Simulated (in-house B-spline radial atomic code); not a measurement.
# No⁴⁺: excited configurations

Wanted: excitation energies of No⁴⁺ as differences of total energies (ΔSCF).

Program: in-house B-spline radial atomic code version 1. Level of theory: scalar-relativistic (spin-free one-electron X2C) r2SCAN, spin-polarised, spherical fractional occupations, Fermi nucleus, basis-set limit. These are calculated values, not measurements, unless marked.

### 1 The atom as given

- element: nobelium (Z = 102)
- charge: +4
- electrons: 98
- configuration: [Rn] 5f12
- Hamiltonian: scalar-relativistic (X2C)
- nucleus: Fermi, rms radius 5.899 fm

Outer shells as boxes (Hund's rule):

[Rn] 5f12
```
[Rn] core
5f [↑↓][↑↓][↑↓][↑↓][↑↓][↑ ][↑ ]
```

Where spins are not typed, each open shell is filled with up spins first.

### 2 The base configuration

The run's settings:

```ini
Z = 102
electrons = 98.0
configuration = [Rn] 5f12
hamiltonian = x2c
method = r2scan
spin_polarised = True
nucleus = fermi
rms_radius = 5.8989240695087215
mass_number = 259
atomic_mass = 259.100998364
speed_of_light = 137.035999084
```

From the run's result record (rounded, not every field):

```text
{
  "status": "converged",
  "scf [iteration, energy, orbital gradient]": [
    [1, -36596.0240464, 0.232],
    [2, -36596.045541, 0.00271],
    [3, -36596.0455753, 0.00129],
    [4, -36596.0455791, 0.000585],
    [5, -36596.0455798, 5.82e-05],
    [6, -36596.0455798, 4.41e-05],
    [7, -36596.0455799, 1.38e-05],
    [8, -36596.0455799, 1.03e-06],
    [9, -36596.0455799, 1.41e-07]
  ],
  "energy [hartree]": {"total": -36596.0455799, "kinetic": 47867.1682968, "nuclear": -97209.7511939, "coulomb": 13337.8667318, "xc": -591.32941451},
  "orbitals [hartree, bohr; first row names the columns]": [
    ["name", "occ", "eps", "<r>", "<r^2>", "<1/r>", "r_max"],
    ["1s up", 1.0, -5487.8941, 0.01061, 0.00016666, 179.56, 0.0055039],
    ["1s down", 1.0, -5487.8942, 0.01061, 0.00016666, 179.56, 0.0055039],
    ["2s up", 1.0, -1071.3203, 0.047539, 0.002758, 43.839, 0.040579],
    ["2s down", 1.0, -1071.3202, 0.047539, 0.002758, 43.839, 0.040579],
    ["2p up", 3.0, -863.38174, 0.045884, 0.0026059, 28.612, 0.035057],
    ["2p down", 3.0, -863.38149, 0.045884, 0.0026059, 28.612, 0.035057],
    ["3s up", 1.0, -281.06861, 0.12521, 0.018128, 15.119, 0.11671],
    ["3s down", 1.0, -281.05055, 0.12521, 0.018127, 15.119, 0.1167],
    ["3p up", 3.0, -224.27294, 0.13127, 0.020139, 11.164, 0.12122],
    ["3p down", 3.0, -224.25367, 0.13127, 0.020138, 11.164, 0.12121],
    ["3d up", 5.0, -178.3508, 0.12154, 0.017266, 9.8544, 0.10029],
    ["3d down", 5.0, -178.33577, 0.12153, 0.017265, 9.8548, 0.10028],
    ["4s up", 1.0, -77.322702, 0.26994, 0.082449, 6.2978, 0.25907],
    ["4s down", 1.0, -77.314839, 0.26997, 0.082465, 6.2965, 0.25909],
    ["4p up", 3.0, -58.681526, 0.2936, 0.098083, 4.9617, 0.28012],
    ["4p down", 3.0, -58.6769, 0.29362, 0.098091, 4.961, 0.28014],
    ["4d up", 5.0, -41.326948, 0.3055, 0.10739, 4.36, 0.2843],
    ["4d down", 5.0, -41.320913, 0.3055, 0.10738, 4.3596, 0.28432],
    ["5s up", 1.0, -19.328104, 0.54833, 0.33628, 2.7908, 0.52644],
    ["5s down", 1.0, -19.282426, 0.54774, 0.33558, 2.7957, 0.52604],
    ["5p up", 3.0, -13.310416, 0.61873, 0.42976, 2.2544, 0.5869],
    ["5p down", 3.0, -13.249087, 0.61807, 0.42892, 2.2581, 0.58633],
    ["4f up", 7.0, -24.683376, 0.29492, 0.10086, 3.9921, 0.24269],
    ["4f down", 7.0, -24.668986, 0.29491, 0.10084, 3.9919, 0.24275],
    ["5d up", 5.0, -7.3430567, 0.71466, 0.57977, 1.8729, 0.65515],
    ["5d down", 5.0, -7.2721058, 0.71433, 0.57949, 1.875, 0.65446],
    ["6s up", 1.0, -4.1100396, 1.1835, 1.5628, 1.1683, 1.0918],
    ["6s down", 1.0, -4.0618687, 1.1888, 1.577, 1.1612, 1.0941],
    ["6p up", 3.0, -2.618683, 1.4476, 2.3438, 0.89978, 1.306],
    ["6p down", 3.0, -2.588702, 1.4558, 2.3705, 0.89316, 1.3108],
    ["5f up", 7.0, -2.011066, 0.97012, 1.1209, 1.3555, 0.77491],
    ["5f down", 5.0, -1.9460064, 0.9773, 1.1409, 1.3487, 0.77537]
  ],
  "sum_r [bohr^k]": {"-1": 1017.892, "1": 46.84172, "2": 43.46832}
}
```

Run time: 0.4 s. Hardware: 1 thread, shared host.

Meta-GGA runs start from a PBE run whose iterations are not counted.

### 3 Configuration [Xe] 4f14 5d9 5f12 6s2 6p6 7f1

The settings differ from step 2 so:

```diff
@@ -2,3 +2,3 @@
 electrons = 98.0
-configuration = [Rn] 5f12
+configuration = [Xe] 4f14 5d9 5f12 6s2 6p6 7f1
 hamiltonian = x2c
```

Main fields:

```text
{
  "status": "converged",
  "iterations": 9,
  "energy [hartree]": {"total": -36588.8960323, "kinetic": 47860.5889769, "nuclear": -97132.9485984, "coulomb": 13273.664675, "xc": -590.20108582},
  "orbitals [hartree, bohr; first row names the columns]": [
    ["name", "occ", "eps", "<r>"],
    ["1s up", 1.0, -5488.6568, 0.01061],
    ["1s down", 1.0, -5488.6568, 0.01061],
    ["2s up", 1.0, -1072.0901, 0.047539],
    ["2s down", 1.0, -1072.0742, 0.047538],
    ["2p up", 3.0, -864.15215, 0.045883],
    ["2p down", 3.0, -864.13823, 0.045883],
    ["3s up", 1.0, -281.79313, 0.12521],
    ["3s down", 1.0, -281.7697, 0.1252],
    ["3p up", 3.0, -224.99674, 0.13127],
    ["3p down", 3.0, -224.97104, 0.13126],
    ["3d up", 5.0, -179.08071, 0.12153],
    ["3d down", 5.0, -179.05367, 0.12152],
    ["4s up", 1.0, -78.031335, 0.26991],
    ["4s down", 1.0, -78.012081, 0.26997],
    ["4p up", 3.0, -59.386611, 0.29356],
    ["4p down", 3.0, -59.374425, 0.2936],
    ["4d up", 5.0, -42.032199, 0.30544],
    ["4d down", 5.0, -42.016251, 0.30544],
    ["5s up", 1.0, -20.009699, 0.54766],
    ["5s down", 1.0, -19.909575, 0.54669],
    ["5p up", 3.0, -13.97505, 0.61714],
    ["5p down", 3.0, -13.850245, 0.61639],
    ["4f up", 7.0, -25.387624, 0.29482],
    ["4f down", 7.0, -25.360565, 0.29478],
    ["5d up", 5.0, -7.9777716, 0.71014],
    ["5d down", 4.0, -7.8460818, 0.71062],
    ["5f up", 7.0, -2.5677598, 0.9341],
    ["5f down", 5.0, -2.4600708, 0.94501],
    ["6s up", 1.0, -4.5881525, 1.1633],
    ["6s down", 1.0, -4.5261216, 1.1711],
    ["6p up", 3.0, -3.0281404, 1.4065],
    ["6p down", 3.0, -2.9923335, 1.415],
    ["7f up", 1.0, -0.4514913, 6.3282]
  ],
  "sum_r [bohr^k]": {"-1": 1017.141, "1": 51.7066, "2": 86.03686},
  "energy_minus_base [hartree]": 7.14954758
}
```

Wall time 0.41 s (1 thread, shared host).

energy_minus_base is the energy less that of the reference run.

### 4 Configuration [Xe] 4f14 5d10 5f12 6s2 6p5 7s1

The settings differ from step 3 so:

```diff
@@ -2,3 +2,3 @@
 electrons = 98.0
-configuration = [Xe] 4f14 5d9 5f12 6s2 6p6 7f1
+configuration = [Xe] 4f14 5d10 5f12 6s2 6p5 7s1
 hamiltonian = x2c
```

Main fields:

```text
{
  "status": "converged",
  "iterations": 9,
  "energy [hartree]": {"total": -36594.7138307, "kinetic": 47866.0613672, "nuclear": -97188.3625323, "coulomb": 13318.556949, "xc": -590.969614528},
  "orbitals [hartree, bohr; first row names the columns]": [
    ["name", "occ", "eps", "<r>"],
    ["1s up", 1.0, -5488.112, 0.01061],
    ["1s down", 1.0, -5488.1073, 0.01061],
    ["2s up", 1.0, -1071.5291, 0.047539],
    ["2s down", 1.0, -1071.5277, 0.047539],
    ["2p up", 3.0, -863.59151, 0.045884],
    ["2p down", 3.0, -863.58876, 0.045884],
    ["3s up", 1.0, -281.27, 0.12521],
    ["3s down", 1.0, -281.25063, 0.12521],
    ["3p up", 3.0, -224.4744, 0.13127],
    ["3p down", 3.0, -224.45358, 0.13127],
    ["3d up", 5.0, -178.5523, 0.12154],
    ["3d down", 5.0, -178.53551, 0.12153],
    ["4s up", 1.0, -77.524174, 0.26994],
    ["4s down", 1.0, -77.512721, 0.26997],
    ["4p up", 3.0, -58.883013, 0.2936],
    ["4p down", 3.0, -58.874812, 0.29362],
    ["4d up", 5.0, -41.528483, 0.30551],
    ["4d down", 5.0, -41.518449, 0.30549],
    ["5s up", 1.0, -19.5298, 0.54834],
    ["5s down", 1.0, -19.475593, 0.54783],
    ["5p up", 3.0, -13.512066, 0.61881],
    ["5p down", 3.0, -13.444609, 0.6181],
    ["4f up", 7.0, -24.884308, 0.29492],
    ["4f down", 7.0, -24.866099, 0.2949],
    ["5d up", 5.0, -7.5460747, 0.71477],
    ["5d down", 5.0, -7.4673549, 0.71371],
    ["5f up", 7.0, -2.2098032, 0.96354],
    ["5f down", 5.0, -2.12371, 0.96346],
    ["6s up", 1.0, -4.3056304, 1.1774],
    ["6s down", 1.0, -4.2123197, 1.1788],
    ["6p up", 3.0, -2.7926575, 1.4355],
    ["6p down", 2.0, -2.7076551, 1.4361],
    ["7s up", 1.0, -1.3839743, 2.6105]
  ],
  "sum_r [bohr^k]": {"-1": 1017.686, "1": 47.78699, "2": 48.01305},
  "energy_minus_base [hartree]": 1.33174923
}
```

Wall time 0.43 s (1 thread, shared host).

### 5 Run with [Xe] 4f13 5d10 5f12 6s2 6p6 7p1

The settings differ from step 4 so:

```diff
@@ -2,3 +2,3 @@
 electrons = 98.0
-configuration = [Xe] 4f14 5d10 5f12 6s2 6p5 7s1
+configuration = [Xe] 4f13 5d10 5f12 6s2 6p6 7p1
 hamiltonian = x2c
```

Main fields:

```text
{
  "status": "converged",
  "iterations": 9,
  "energy [hartree]": {"total": -36571.7501624, "kinetic": 47847.5542123, "nuclear": -97063.8439895, "coulomb": 13233.5218413, "xc": -588.982226481},
  "orbitals [hartree, bohr; first row names the columns]": [
    ["name", "occ", "eps", "<r>"],
    ["1s up", 1.0, -5489.3538, 0.01061],
    ["1s down", 1.0, -5489.353, 0.01061],
    ["2s up", 1.0, -1072.866, 0.047541],
    ["2s down", 1.0, -1072.8644, 0.047541],
    ["2p up", 3.0, -864.92425, 0.045887],
    ["2p down", 3.0, -864.92176, 0.045887],
    ["3s up", 1.0, -282.73153, 0.12521],
    ["3s down", 1.0, -282.64343, 0.12519],
    ["3p up", 3.0, -225.93369, 0.13126],
    ["3p down", 3.0, -225.83767, 0.13124],
    ["3d up", 5.0, -180.00762, 0.12153],
    ["3d down", 5.0, -179.93243, 0.1215],
    ["4s up", 1.0, -78.72237, 0.26932],
    ["4s down", 1.0, -78.614762, 0.26939],
    ["4p up", 3.0, -60.005072, 0.29263],
    ["4p down", 3.0, -59.908399, 0.29272],
    ["4d up", 5.0, -42.617872, 0.30399],
    ["4d down", 5.0, -42.520971, 0.30411],
    ["5s up", 1.0, -20.069337, 0.54421],
    ["5s down", 1.0, -19.990114, 0.54411],
    ["5p up", 3.0, -13.961687, 0.61284],
    ["5p down", 3.0, -13.878664, 0.61266],
    ["4f up", 7.0, -26.038939, 0.29242],
    ["4f down", 6.0, -25.919357, 0.29264],
    ["5d up", 5.0, -7.9086046, 0.70416],
    ["5d down", 5.0, -7.8215402, 0.7044],
    ["5f up", 7.0, -2.4496581, 0.92296],
    ["5f down", 5.0, -2.3707089, 0.92919],
    ["6s up", 1.0, -4.4494197, 1.1603],
    ["6s down", 1.0, -4.3933642, 1.1675],
    ["6p up", 3.0, -2.889644, 1.4064],
    ["6p down", 3.0, -2.8568064, 1.4136],
    ["7p up", 1.0, -1.0643875, 3.1842]
  ],
  "sum_r [bohr^k]": {"-1": 1016.468, "1": 48.66918, "2": 51.93677},
  "energy_minus_base [hartree]": 24.2954175
}
```

It took 0.43 s on 1 thread, shared host.

### 6 Run with [Rn] 5f11 6d1

The settings differ from step 5 so:

```diff
@@ -2,3 +2,3 @@
 electrons = 98.0
-configuration = [Xe] 4f13 5d10 5f12 6s2 6p6 7p1
+configuration = [Rn] 5f11 6d1
 hamiltonian = x2c
```

Main fields:

```text
{
  "status": "converged",
  "iterations": 9,
  "energy [hartree]": {"total": -36595.3510896, "kinetic": 47867.1996575, "nuclear": -97185.3591554, "coulomb": 13313.7105724, "xc": -590.902164067},
  "orbitals [hartree, bohr; first row names the columns]": [
    ["name", "occ", "eps", "<r>"],
    ["1s up", 1.0, -5488.137, 0.01061],
    ["1s down", 1.0, -5488.1373, 0.01061],
    ["2s up", 1.0, -1071.5773, 0.047539],
    ["2s down", 1.0, -1071.5755, 0.047539],
    ["2p up", 3.0, -863.63799, 0.045885],
    ["2p down", 3.0, -863.63624, 0.045884],
    ["3s up", 1.0, -281.34706, 0.12521],
    ["3s down", 1.0, -281.31903, 0.12521],
    ["3p up", 3.0, -224.55185, 0.13127],
    ["3p down", 3.0, -224.52187, 0.13127],
    ["3d up", 5.0, -178.62865, 0.12154],
    ["3d down", 5.0, -178.60454, 0.12153],
    ["4s up", 1.0, -77.596516, 0.26993],
    ["4s down", 1.0, -77.583562, 0.26998],
    ["4p up", 3.0, -58.953506, 0.29359],
    ["4p down", 3.0, -58.945794, 0.29362],
    ["4d up", 5.0, -41.599285, 0.30549],
    ["4d down", 5.0, -41.589104, 0.3055],
    ["5s up", 1.0, -19.604925, 0.54815],
    ["5s down", 1.0, -19.530495, 0.54727],
    ["5p up", 3.0, -13.582474, 0.61809],
    ["5p down", 3.0, -13.484529, 0.61715],
    ["4f up", 7.0, -24.959862, 0.29489],
    ["4f down", 7.0, -24.936656, 0.29488],
    ["5d up", 5.0, -7.6023997, 0.71244],
    ["5d down", 5.0, -7.4906138, 0.71194],
    ["6s up", 1.0, -4.2853195, 1.1731],
    ["6s down", 1.0, -4.2012536, 1.1773],
    ["6p up", 3.0, -2.7595806, 1.4294],
    ["6p down", 3.0, -2.6888549, 1.4328],
    ["5f up", 7.0, -2.2304174, 0.95039],
    ["5f down", 4.0, -2.1219736, 0.95516],
    ["6d up", 1.0, -1.3875095, 1.9856]
  ],
  "sum_r [bohr^k]": {"-1": 1017.654, "1": 47.44888, "2": 45.67912},
  "energy_minus_base [hartree]": 0.694490286
}
```

Wall time 0.38 s (1 thread, shared host).

### 7 Configuration [Xe] 4f13 5d10 5f12 6s2 6p6 6d1

The settings differ from step 6 so:

```diff
@@ -2,3 +2,3 @@
 electrons = 98.0
-configuration = [Rn] 5f11 6d1
+configuration = [Xe] 4f13 5d10 5f12 6s2 6p6 6d1
 hamiltonian = x2c
```

Main fields:

```text
{
  "status": "converged",
  "iterations": 9,
  "energy [hartree]": {"total": -36572.1694708, "kinetic": 47847.7019906, "nuclear": -97078.9711546, "coulomb": 13248.3064201, "xc": -589.206726954},
  "orbitals [hartree, bohr; first row names the columns]": [
    ["name", "occ", "eps", "<r>"],
    ["1s up", 1.0, -5489.2029, 0.01061],
    ["1s down", 1.0, -5489.2031, 0.01061],
    ["2s up", 1.0, -1072.7124, 0.047541],
    ["2s down", 1.0, -1072.7094, 0.047541],
    ["2p up", 3.0, -864.77028, 0.045887],
    ["2p down", 3.0, -864.76686, 0.045887],
    ["3s up", 1.0, -282.5787, 0.12521],
    ["3s down", 1.0, -282.49089, 0.12519],
    ["3p up", 3.0, -225.78097, 0.13127],
    ["3p down", 3.0, -225.68521, 0.13124],
    ["3d up", 5.0, -179.85484, 0.12153],
    ["3d down", 5.0, -179.77923, 0.1215],
    ["4s up", 1.0, -78.570587, 0.26932],
    ["4s down", 1.0, -78.462756, 0.26939],
    ["4p up", 3.0, -59.853205, 0.29263],
    ["4p down", 3.0, -59.756509, 0.29272],
    ["4d up", 5.0, -42.466072, 0.30399],
    ["4d down", 5.0, -42.368952, 0.30411],
    ["5s up", 1.0, -19.918993, 0.5442],
    ["5s down", 1.0, -19.838469, 0.54411],
    ["5p up", 3.0, -13.811154, 0.61278],
    ["5p down", 3.0, -13.727212, 0.61267],
    ["4f up", 7.0, -25.887344, 0.29242],
    ["4f down", 6.0, -25.767534, 0.29265],
    ["5d up", 5.0, -7.7571162, 0.70408],
    ["5d down", 5.0, -7.6699674, 0.70437],
    ["5f up", 7.0, -2.3018463, 0.92785],
    ["5f down", 5.0, -2.2195614, 0.93123],
    ["6s up", 1.0, -4.3057243, 1.1664],
    ["6s down", 1.0, -4.2408351, 1.169],
    ["6p up", 3.0, -2.768908, 1.4219],
    ["6p down", 3.0, -2.7112079, 1.4223],
    ["6d up", 1.0, -1.3902111, 1.976]
  ],
  "sum_r [bohr^k]": {"-1": 1016.616, "1": 47.5848, "2": 45.56618},
  "energy_minus_base [hartree]": 23.8761091
}
```

Wall time 0.4 s (1 thread, shared host).

### 8 Energies above the reference

| net move | configuration | 2|M_S|+1 | energy above the reference (eV) | largest <r> (bohr) |
| --- | --- | --- | --- | --- |
| 5f → 6d | [Rn] 5f11 6d1 | 5 | 18.898 | 1.99 |
| 6p → 7s | [Xe] 4f14 5d10 5f12 6s2 6p5 7s1 | 5 | 36.239 | 2.61 |
| 5d → 7f | [Xe] 4f14 5d9 5f12 6s2 6p6 7f1 | 5 | 194.55 | 6.33 |
| 4f → 6d | [Xe] 4f13 5d10 5f12 6s2 6p6 6d1 | 5 | 649.70 | 1.98 |
| 4f → 7p | [Xe] 4f13 5d10 5f12 6s2 6p6 7p1 | 5 | 661.11 | 3.18 |

At the bottom stands 5f → 6d (18.898 eV), at the top 4f → 7p (661.11 eV). 3 of them lie more than 60 % above minus the reference's highest level (52.954 eV), in the range where a state can decay by emitting an electron. The reference has 2|M_S|+1 = 3; 5 of the configurations differ from it in spin. These are spherical averages at the typed spins, not spectroscopic levels.
